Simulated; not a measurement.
# TlCl with a defect (Te on a Cl site): a single-point run

The task is a single point on TlCl with a defect (Te on a Cl site) that gives the gradients at the nuclei.

Program: an electronic-structure code. Level of theory: Kohn-Sham DFT, with the functional, basis and potentials that each input names. These are calculated values, not measurements.

## (1) Starting point

The structure is cubic, space group Fm-3m (No. 225). Conventional cell: a = 15.350 Å, b = 15.350 Å, c = 15.350 Å, α = 90.00°, β = 90.00°, γ = 90.00°. Tl (site symmetry 3m) has 7 Cl at 3.32 Å and 1 Te at 3.32 Å as nearest neighbours. Around Tl (site symmetry 3m) lie 8 Cl at 3.32 Å. Around Te (site symmetry m-3m) lie 8 Tl at 3.32 Å. Cl (site symmetry mmm) is surrounded by 8 Tl at 3.32 Å. Around Cl (site symmetry -43m) lie 8 Tl at 3.32 Å. Cl (site symmetry 4mm) is surrounded by 8 Tl at 3.32 Å. Cl (site symmetry m-3m) has 8 Tl at 3.32 Å as nearest neighbours.

The cell carries a charge of -1 e.

Coordinates:

```xyz
32
Lattice="0.0000 7.6749 7.6749 7.6749 0.0000 7.6749 7.6749 7.6749 0.0000" Properties=species:S:1:pos:R:3 pbc="T T T"
Tl    0.0000    0.0000    0.0000
Tl    0.0000    3.8375    3.8375
Tl    3.8375    0.0000    3.8375
Tl    3.8375    3.8375    0.0000
Tl    3.8375    3.8375    3.8375
Tl    3.8375    3.8375    7.6749
Tl    3.8375    7.6749    3.8375
Tl    3.8375    7.6749    7.6749
Tl    7.6749    3.8375    3.8375
Tl    7.6749    3.8375    7.6749
Tl    7.6749    7.6749    3.8375
Tl    7.6749    7.6749    7.6749
Tl    7.6749    7.6749   11.5124
Tl    7.6749   11.5124    7.6749
Tl   11.5124    7.6749    7.6749
Tl   11.5124   11.5124   11.5124
Te    1.9187    1.9187    1.9187
Cl    1.9187    5.7562    5.7562
Cl    5.7562    1.9187    5.7562
Cl    5.7562    5.7562    1.9187
Cl    5.7562    5.7562    5.7562
Cl    5.7562    5.7562    9.5937
Cl    5.7562    9.5937    5.7562
Cl    5.7562    9.5937    9.5937
Cl    9.5937    5.7562    5.7562
Cl    9.5937    5.7562    9.5937
Cl    9.5937    9.5937    5.7562
Cl    9.5937    9.5937    9.5937
Cl    9.5937    9.5937   13.4311
Cl    9.5937   13.4311    9.5937
Cl   13.4311    9.5937    9.5937
Cl   13.4311   13.4311   13.4311
```

## (2) Input and run

input.yaml

```yaml
crystal:
  lattice:
    - [0.0, 7.67493476, 7.67493476]
    - [7.67493476, 0.0, 7.67493476]
    - [7.67493476, 7.67493476, 0.0]
  atoms:
    - { symbol: Tl, position: [0.0, 0.0, 0.0] }
    - { symbol: Tl, position: [0.5, 0.0, 0.0] }
    - { symbol: Tl, position: [0.0, 0.5, 0.0] }
    - { symbol: Tl, position: [0.0, 0.0, 0.5] }
    - { symbol: Tl, position: [0.25, 0.25, 0.25] }
    - { symbol: Tl, position: [0.5, 0.5, 0.0] }
    - { symbol: Tl, position: [0.5, 0.0, 0.5] }
    - { symbol: Tl, position: [0.75, 0.25, 0.25] }
    - { symbol: Tl, position: [0.0, 0.5, 0.5] }
    - { symbol: Tl, position: [0.25, 0.75, 0.25] }
    - { symbol: Tl, position: [0.25, 0.25, 0.75] }
    - { symbol: Tl, position: [0.5, 0.5, 0.5] }
    - { symbol: Tl, position: [0.75, 0.75, 0.25] }
    - { symbol: Tl, position: [0.75, 0.25, 0.75] }
    - { symbol: Tl, position: [0.25, 0.75, 0.75] }
    - { symbol: Tl, position: [0.75, 0.75, 0.75] }
    - { symbol: Te, position: [0.125, 0.125, 0.125] }
    - { symbol: Cl, position: [0.625, 0.125, 0.125] }
    - { symbol: Cl, position: [0.125, 0.625, 0.125] }
    - { symbol: Cl, position: [0.125, 0.125, 0.625] }
    - { symbol: Cl, position: [0.375, 0.375, 0.375] }
    - { symbol: Cl, position: [0.625, 0.625, 0.125] }
    - { symbol: Cl, position: [0.625, 0.125, 0.625] }
    - { symbol: Cl, position: [0.875, 0.375, 0.375] }
    - { symbol: Cl, position: [0.125, 0.625, 0.625] }
    - { symbol: Cl, position: [0.375, 0.875, 0.375] }
    - { symbol: Cl, position: [0.375, 0.375, 0.875] }
    - { symbol: Cl, position: [0.625, 0.625, 0.625] }
    - { symbol: Cl, position: [0.875, 0.875, 0.375] }
    - { symbol: Cl, position: [0.875, 0.375, 0.875] }
    - { symbol: Cl, position: [0.375, 0.875, 0.875] }
    - { symbol: Cl, position: [0.875, 0.875, 0.875] }
total_charge: -1
kpoints:
  mp_grid: { grid: [2, 2, 2] }
scf:
  occupations: { method: fermi_dirac, width: 0.01 }
  mixing: { algorithm: msr1, beta: 0.05 }
hamiltonian:
  xc: pbe
  pseudopotentials: { kind: nc, accuracy: standard }
output:
  forces: true
  stress: true
  populations: true
  efg:
    quadrupole_moments_barn: { Cl: -0.08112 }
    contact_densities: true
```

The run is started by

```
$ dft run input.yaml --threads 1 --pin off --max-ram 3072MiB --backend cpu --events-out ev --progress --plain --runs-dir out
```

Output:

```text
Error: output.efg without hamiltonian.pseudopotentials.kind: paw|paw_fr|all_electron or hamiltonian.pseudopotentials.kind: all_electron — the all-electron EFG reconstruction needs the PAW one-centre densities; drop the efg request, or set kind: paw (paw_fr under spin-orbit coupling) (under a functional that reads the kinetic-energy density, kind: paw is refused in some combinations and carries risks of its own in the rest: see hamiltonian.xc for the refusals and hamiltonian.pseudopotentials.kind for the risks, both in the input reference; kind: paw is refused beside gw.static_remainder)
```

Wall time 0.01 s (1 thread of Arm Neoverse V1, shared host); peak memory 0.09 GiB.

## (3) Diagnosis

The program refused the input before any cycle. It says: «output.efg without hamiltonian.pseudopotentials.kind: paw|paw_fr|all_electron or hamiltonian.pseudopotentials.kind: all_electron — the all-electron EFG reconstruction needs the PAW one-centre densities; drop the efg request ...»

The program refuses this combination of settings.

Remedy: leave the request out or change the method.

## (4) Results

| quantity | value |
| --- | --- |
| ending | refused |
| cause | not implemented for this set-up |

**Reading.** Nothing from this run should be quoted.
